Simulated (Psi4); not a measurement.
# GaHClO (SMILES [O][GaH][Cl]): U-revPBE/def2-SVPD, part 2 of 2

Psi4 1.11.

## 3. The quartet

Contents of run.py:

```python
import numpy as np
from ase.calculators.psi4 import Psi4
from ase import Atoms

atoms = Atoms(['O', 'Ga', 'Cl', 'H'], positions=[
    [-1.739800, -0.117700, -0.212200],
    [0.030900, 0.144300, -0.061200],
    [1.050700, -1.557300, 0.708800],
    [0.713700, 1.470500, -0.455700],
])
calc = Psi4(atoms=atoms, method='revpbe', basis='def2-SVPD', memory='2200MB', num_threads=1, charge=0, multiplicity=4, label='calc', reference='uks')
calc.psi4.set_options({'puream': True, 'e_convergence': 1e-09, 'd_convergence': 1e-08, 'scf_type': 'pk', 'dft_radial_points': 99, 'dft_spherical_points': 590, 'maxiter': 100})
atoms.calc = calc

print(f'energy: {atoms.get_potential_energy():.6f} eV')
```

Command:

```sh
python run.py
```

calc.dat:

```text
=> Loading Basis Set <=

    Name: DEF2-SVPD
    Role: ORBITAL
    Keyword: BASIS

         ---------------------------------------------------------
                                   SCF
                              UKS Reference
                        1 Threads,   2098 MiB Core
         ---------------------------------------------------------

  ==> Geometry <==

    Molecular point group: c1
    Full point group: C1

    Geometry (in Angstrom), charge = 0, multiplicity = 4:

       Center              X                  Y                   Z               Mass
    ------------   -----------------  -----------------  -----------------  -----------------
         O           -1.837096788749     0.253786200332    -0.350452132034    15.994914619570
         GA          -0.066396788749     0.515786200332    -0.199452132034    68.925573500000
         CL           0.953403211251    -1.185813799668     0.570547867966    34.968852682000
         H            0.616403211251     1.841986200332    -0.593952132034     1.007825032230

  Running in c1 symmetry.

  Rotational constants: A =      0.53708  B =      0.11750  C =      0.09641 [cm^-1]
  Rotational constants: A =  16101.19615  B =   3522.54846  C =   2890.23554 [MHz]
  Nuclear repulsion =  240.936454910321658

  Charge       = 0
  Multiplicity = 4
  Electrons    = 57
  Nalpha       = 30
  Nbeta        = 27

  ==> Algorithm <==

  SCF Algorithm Type is PK.
  DIIS enabled.
  MOM disabled.
  Fractional occupation disabled.
  Guess Type is SAD.
  Energy threshold   = 1.00e-09
  Density threshold  = 1.00e-08
  Integral threshold = 1.00e-12

  ==> Primary Basis <==

  Basis Set: DEF2-SVPD
    Blend: DEF2-SVPD
    Number of shells: 38
    Number of basis functions: 96
    Number of Cartesian functions: 104
    Spherical Harmonics?: true
    Max angular momentum: 2

  ==> DFT Potential <==

   => LibXC <=

    Version 7.1.2

   => Composite Functional: REVPBE <=

    revPBE GGA Exchange-Correlation Functional

    Deriv               =              1
    GGA                 =           TRUE
    Meta                =          FALSE

    Exchange Hybrid     =          FALSE
    MP2 Hybrid          =          FALSE

   => Exchange Functionals <=

    1.0000   XC_GGA_X_PBE_R

   => Correlation Functionals <=

    1.0000     XC_GGA_C_PBE

   => LibXC Density Thresholds  <==

    XC_GGA_C_PBE:  1.00E-12
    XC_GGA_X_PBE_R:  1.00E-15

   => Molecular Quadrature <=

    Radial Scheme          =       TREUTLER
    Pruning Scheme         =           NONE
    Nuclear Scheme         =       TREUTLER

    Blocking Scheme        =         OCTREE
    BS radius alpha        =              1
    Pruning alpha          =              1
    Radial Points          =             99
    Spherical Points       =            590
    Total Points           =         225767
    Total Blocks           =           1735
    Max Points             =            256
    Max Functions          =             94
    Weights Tolerance      =       1.00E-15

  ==> Integral Setup <==

  Using in-core PK algorithm.
   Calculation information:
      Number of atoms:                   4
      Number of AO shells:              38
      Number of primitives:             74
      Number of atomic orbitals:       104
      Number of basis functions:        96

      Integral cutoff                 1.00e-12
      Number of threads:                 1

  Performing in-core PK
  Using 21682992 doubles for integral storage.
  We computed 255257 shell quartets total.
  Whereas there are 274911 unique shell quartets.

  ==> DiskJK: Disk-Based J/K Matrices <==

    J tasked:                  Yes
    K tasked:                   No
    wK tasked:                  No
    Memory [MiB]:             1062
    Schwarz Cutoff:          1E-12

  Cached 100.0% of DFT collocation blocks in 0.499 [GiB].

  Minimum eigenvalue in the overlap matrix is 9.7565435269E-04.
  Reciprocal condition number of the overlap matrix is 1.6618016982E-04.
    Using symmetric orthogonalization.

  ==> Pre-Iterations <==

  SCF Guess: Superposition of Atomic Densities via on-the-fly atomic UHF (no occupation information).

   -------------------------
    Irrep   Nso     Nmo
   -------------------------
     A         96      96
   -------------------------
    Total      96      96
   -------------------------

  ==> Iterations <==

                        Total Energy        Delta E     RMS |[F,P]|

   @UKS iter SAD: -2456.93130128067332   -2.45693e+03   0.00000e+00
   @UKS iter   1: -2456.95757591345182   -2.62746e-02   3.00963e-02 ADIIS/DIIS
   @UKS iter   2: -2371.18435337528399    8.57732e+01   9.42080e-02 ADIIS/DIIS
   @UKS iter   3: -2456.15637414576668   -8.49720e+01   3.64890e-02 ADIIS/DIIS
   @UKS iter   4: -2458.55013530274528   -2.39376e+00   1.63953e-02 ADIIS/DIIS
   @UKS iter   5: -2458.52103754454447    2.90978e-02   1.57497e-02 ADIIS/DIIS
   @UKS iter   6: -2459.86890513059143   -1.34787e+00   4.60634e-03 ADIIS/DIIS
   @UKS iter   7: -2459.93979266253609   -7.08875e-02   2.33730e-03 ADIIS/DIIS
   @UKS iter   8: -2459.25127394461333    6.88519e-01   9.62014e-03 ADIIS/DIIS
   @UKS iter   9: -2459.95518919852429   -7.03915e-01   1.97576e-03 ADIIS/DIIS
   @UKS iter  10: -2459.97653559294349   -2.13464e-02   1.12039e-03 ADIIS/DIIS
   @UKS iter  11: -2459.94957994551805    2.69556e-02   2.41532e-03 ADIIS/DIIS
   @UKS iter  12: -2459.95263830838621   -3.05836e-03   2.30571e-03 ADIIS/DIIS
   @UKS iter  13: -2459.95863176563898   -5.99346e-03   2.07298e-03 ADIIS/DIIS
   @UKS iter  14: -2459.96397221414145   -5.34045e-03   1.83946e-03 ADIIS/DIIS
   @UKS iter  15: -2459.96376753951199    2.04675e-04   1.84895e-03 ADIIS/DIIS
   @UKS iter  16: -2459.98174307337604   -1.79755e-02   6.19760e-04 ADIIS/DIIS
   @UKS iter  17: -2459.98394486049665   -2.20179e-03   1.79008e-04 ADIIS/DIIS
   @UKS iter  18: -2459.98381854688296    1.26314e-04   2.53131e-04 ADIIS/DIIS
   @UKS iter  19: -2459.98418329364267   -3.64747e-04   1.09815e-04 ADIIS/DIIS
   @UKS iter  20: -2459.98425480406331   -7.15104e-05   2.70232e-05 DIIS
   @UKS iter  21: -2459.98425406801562    7.36048e-07   3.54258e-05 DIIS
   @UKS iter  22: -2459.98426187354562   -7.80553e-06   7.49041e-06 DIIS
   @UKS iter  23: -2459.98426226415586   -3.90610e-07   9.40109e-07 DIIS
   @UKS iter  24: -2459.98426226957463   -5.41877e-09   3.13401e-07 DIIS
   @UKS iter  25: -2459.98426226983838   -2.63753e-10   3.01434e-07 DIIS
   @UKS iter  26: -2459.98426227037407   -5.35692e-10   1.30138e-07 DIIS
   @UKS iter  27: -2459.98426227050913   -1.35060e-10   1.03974e-07 DIIS
   @UKS iter  28: -2459.98426227028176    2.27374e-10   1.72786e-07 DIIS
   @UKS iter  29: -2459.98426227016762    1.14142e-10   1.44722e-07 DIIS
   @UKS iter  30: -2459.98426226995025    2.17369e-10   1.57042e-07 DIIS
   @UKS iter  31: -2459.98426226995343   -3.18323e-12   6.25160e-08 DIIS
   @UKS iter  32: -2459.98426226997617   -2.27374e-11   1.41525e-08 DIIS
   @UKS iter  33: -2459.98426226997890   -2.72848e-12   3.19711e-09 DIIS
  Energy and wave function converged.

  ==> Post-Iterations <==

   Electrons on quadrature grid:
      Nalpha   =   29.9999985937 ; deviation = -1.406e-06
      Nbeta    =   27.0000001513 ; deviation = 1.513e-07
      Ntotal   =   56.9999987451 ; deviation = -1.255e-06

   @Spin Contamination Metric:   6.021106387E-03
   @S^2 Expected:                3.750000000E+00
   @S^2 Observed:                3.756021106E+00
   @S   Expected:                1.500000000E+00
   @S   Observed:                1.500000000E+00

    Orbital Energies [Eh]
    ---------------------

    Alpha Occupied:

       1A   -370.965945     2A   -100.705855     3A    -45.362129
       4A    -40.209617     5A    -40.209608     6A    -40.209046
       7A    -18.930466     8A     -9.225646     9A     -7.048225
      10A     -7.044408    11A     -7.039819    12A     -5.312109
      13A     -3.639186    14A     -3.637119    15A     -3.635317
      16A     -0.966306    17A     -0.805549    18A     -0.774938
      19A     -0.769242    20A     -0.766738    21A     -0.762810
      22A     -0.747549    23A     -0.463066    24A     -0.423485
      25A     -0.417019    26A     -0.385697    27A     -0.351969
      28A     -0.334929    29A     -0.317272    30A     -0.104793

    Alpha Virtual:

      31A     -0.088046    32A     -0.014946    33A     -0.004769
      34A      0.043089    35A      0.051302    36A      0.057194
      37A      0.064630    38A      0.064953    39A      0.073716
      40A      0.080631    41A      0.088845    42A      0.109093
      43A      0.132948    44A      0.155556    45A      0.158242
      46A      0.161593    47A      0.193943    48A      0.201794
      49A      0.218241    50A      0.234075    51A      0.244117
      52A      0.252395    53A      0.261725    54A      0.285075
      55A      0.295260    56A      0.323014    57A      0.343333
      58A      0.397086    59A      0.425737    60A      0.439882
      61A      0.449951    62A      0.459169    63A      0.551244
      64A      0.558882    65A      0.591628    66A      0.603689
      67A      0.633182    68A      0.641759    69A      0.689333
      70A      0.756007    71A      0.816032    72A      0.879833
      73A      0.884795    74A      0.901952    75A      0.928314
      76A      0.971214    77A      1.029814    78A      1.031886
      79A      1.041427    80A      1.193918    81A      1.292557
      82A      1.326381    83A      1.533172    84A      1.581434
      85A      1.682512    86A      1.818400    87A      2.026634
      88A      2.033669    89A      2.072555    90A      2.160558
      91A      2.357163    92A      2.554185    93A      2.561252
      94A      2.603042    95A      2.641429    96A      2.906706

    Beta Occupied:

       1A   -370.965201     2A   -100.703839     3A    -45.361323
       4A    -40.208706     5A    -40.208281     6A    -40.208245
       7A    -18.898241     8A     -9.223881     9A     -7.045971
      10A     -7.040014    11A     -7.038524    12A     -5.310332
      13A     -3.637701    14A     -3.635228    15A     -3.632909
      16A     -0.887519    17A     -0.798112    18A     -0.770978
      19A     -0.764646    20A     -0.762202    21A     -0.752228
      22A     -0.738729    23A     -0.432622    24A     -0.361824
      25A     -0.350253    26A     -0.318979    27A     -0.307322

    Beta Virtual:

      28A     -0.299346    29A     -0.295526    30A     -0.054137
      31A     -0.046768    32A     -0.000467    33A      0.006766
      34A      0.054695    35A      0.059151    36A      0.072438
      37A      0.073293    38A      0.077850    39A      0.086623
      40A      0.097651    41A      0.099192    42A      0.118399
      43A      0.146953    44A      0.169151    45A      0.170565
      46A      0.175672    47A      0.208885    48A      0.214039
      49A      0.242576    50A      0.243683    51A      0.255621
      52A      0.274811    53A      0.278097    54A      0.299410
      55A      0.326735    56A      0.339058    57A      0.358803
      58A      0.422947    59A      0.443362    60A      0.462842
      61A      0.475929    62A      0.475979    63A      0.589827
      64A      0.590935    65A      0.605810    66A      0.620374
      67A      0.649780    68A      0.668774    69A      0.703383
      70A      0.766149    71A      0.842697    72A      0.892824
      73A      0.898010    74A      0.922096    75A      0.956546
      76A      0.990012    77A      1.047120    78A      1.056001
      79A      1.115469    80A      1.237226    81A      1.336702
      82A      1.341221    83A      1.569958    84A      1.623403
      85A      1.714148    86A      1.848125    87A      2.046861
      88A      2.056101    89A      2.092727    90A      2.172207
      91A      2.376362    92A      2.670856    93A      2.677815
      94A      2.681860    95A      2.697624    96A      2.958264

    Final Occupation by Irrep:
              A
    DOCC [    27 ]
    SOCC [     3 ]
    NA   [    30 ]
    NB   [    27 ]

  @UKS Final Energy: -2459.98426226997890

   => Energetics <=

    Nuclear Repulsion Energy =            240.9364549103216575
    One-Electron Energy =               -3901.0044192559594194
    Two-Electron Energy =                1311.9207499444676159
    DFT Exchange-Correlation Energy =    -111.8370478688082557
    Empirical Dispersion Energy =           0.0000000000000000
    VV10 Nonlocal Energy =                  0.0000000000000000
    Total Energy =                      -2459.9842622699788990

  UHF NO Occupations:
  HONO-2 :   28  A 1.0000000
  HONO-1 :   29  A 1.0000000
  HONO-0 :   30  A 1.0000000
  LUNO+0 :   31  A 0.0010849
  LUNO+1 :   32  A 0.0006427
  LUNO+2 :   33  A 0.0005136
  LUNO+3 :   34  A 0.0003766

Computation Completed

Properties will be evaluated at   0.000000,   0.000000,   0.000000 [a0]

Properties computed using the SCF density matrix

 Multipole Moments:

 ------------------------------------------------------------------------------------
     Multipole            Electronic (a.u.)      Nuclear  (a.u.)        Total (a.u.)
 ------------------------------------------------------------------------------------

 L = 1.  Multiply by 2.5417464519 to convert [e a0] to [Debye]
 Dipole X            :         -0.2306237            0.1307370           -0.0998867
 Dipole Y            :          0.6264036           -0.5616012            0.0648024
 Dipole Z            :         -0.2643333            0.2243643           -0.0399690
 Magnitude           :                                                    0.1255954

 ------------------------------------------------------------------------------------

	total time  =         38 seconds =       0.63 minutes
```

The script printed:

```text
energy: -66939.581374 eV
```

Wall time 41 s (1 thread of Intel Xeon Platinum 8259CL at 2.50GHz (Skylake/Cascade Lake), shared host); peak memory 0.94 GiB.

## 4. What came out

This closing draws on all 2 parts.

Level: U-revPBE/def2-SVPD.

| quantity | value |
| --- | --- |
| doublet: total energy | -2460.18296 Eh |
| doublet: dipole moment | 2.04 D |
| doublet: HOMO energy (highest over α and β) | -7.48 eV |
| doublet: LUMO energy (lowest over α and β) | -6.30 eV |
| doublet: ⟨S²⟩ | 0.754 |
| quartet: total energy | -2459.98426 Eh |
| quartet: dipole moment | 0.32 D |
| quartet: HOMO energy (highest over α and β) | -2.85 eV |
| quartet: ⟨S²⟩ | 3.756 |
| vertical energy of the quartet above the doublet | 5.407 eV |

At this shape the quartet lies 5.41 eV (522 kJ/mol) above the doublet.
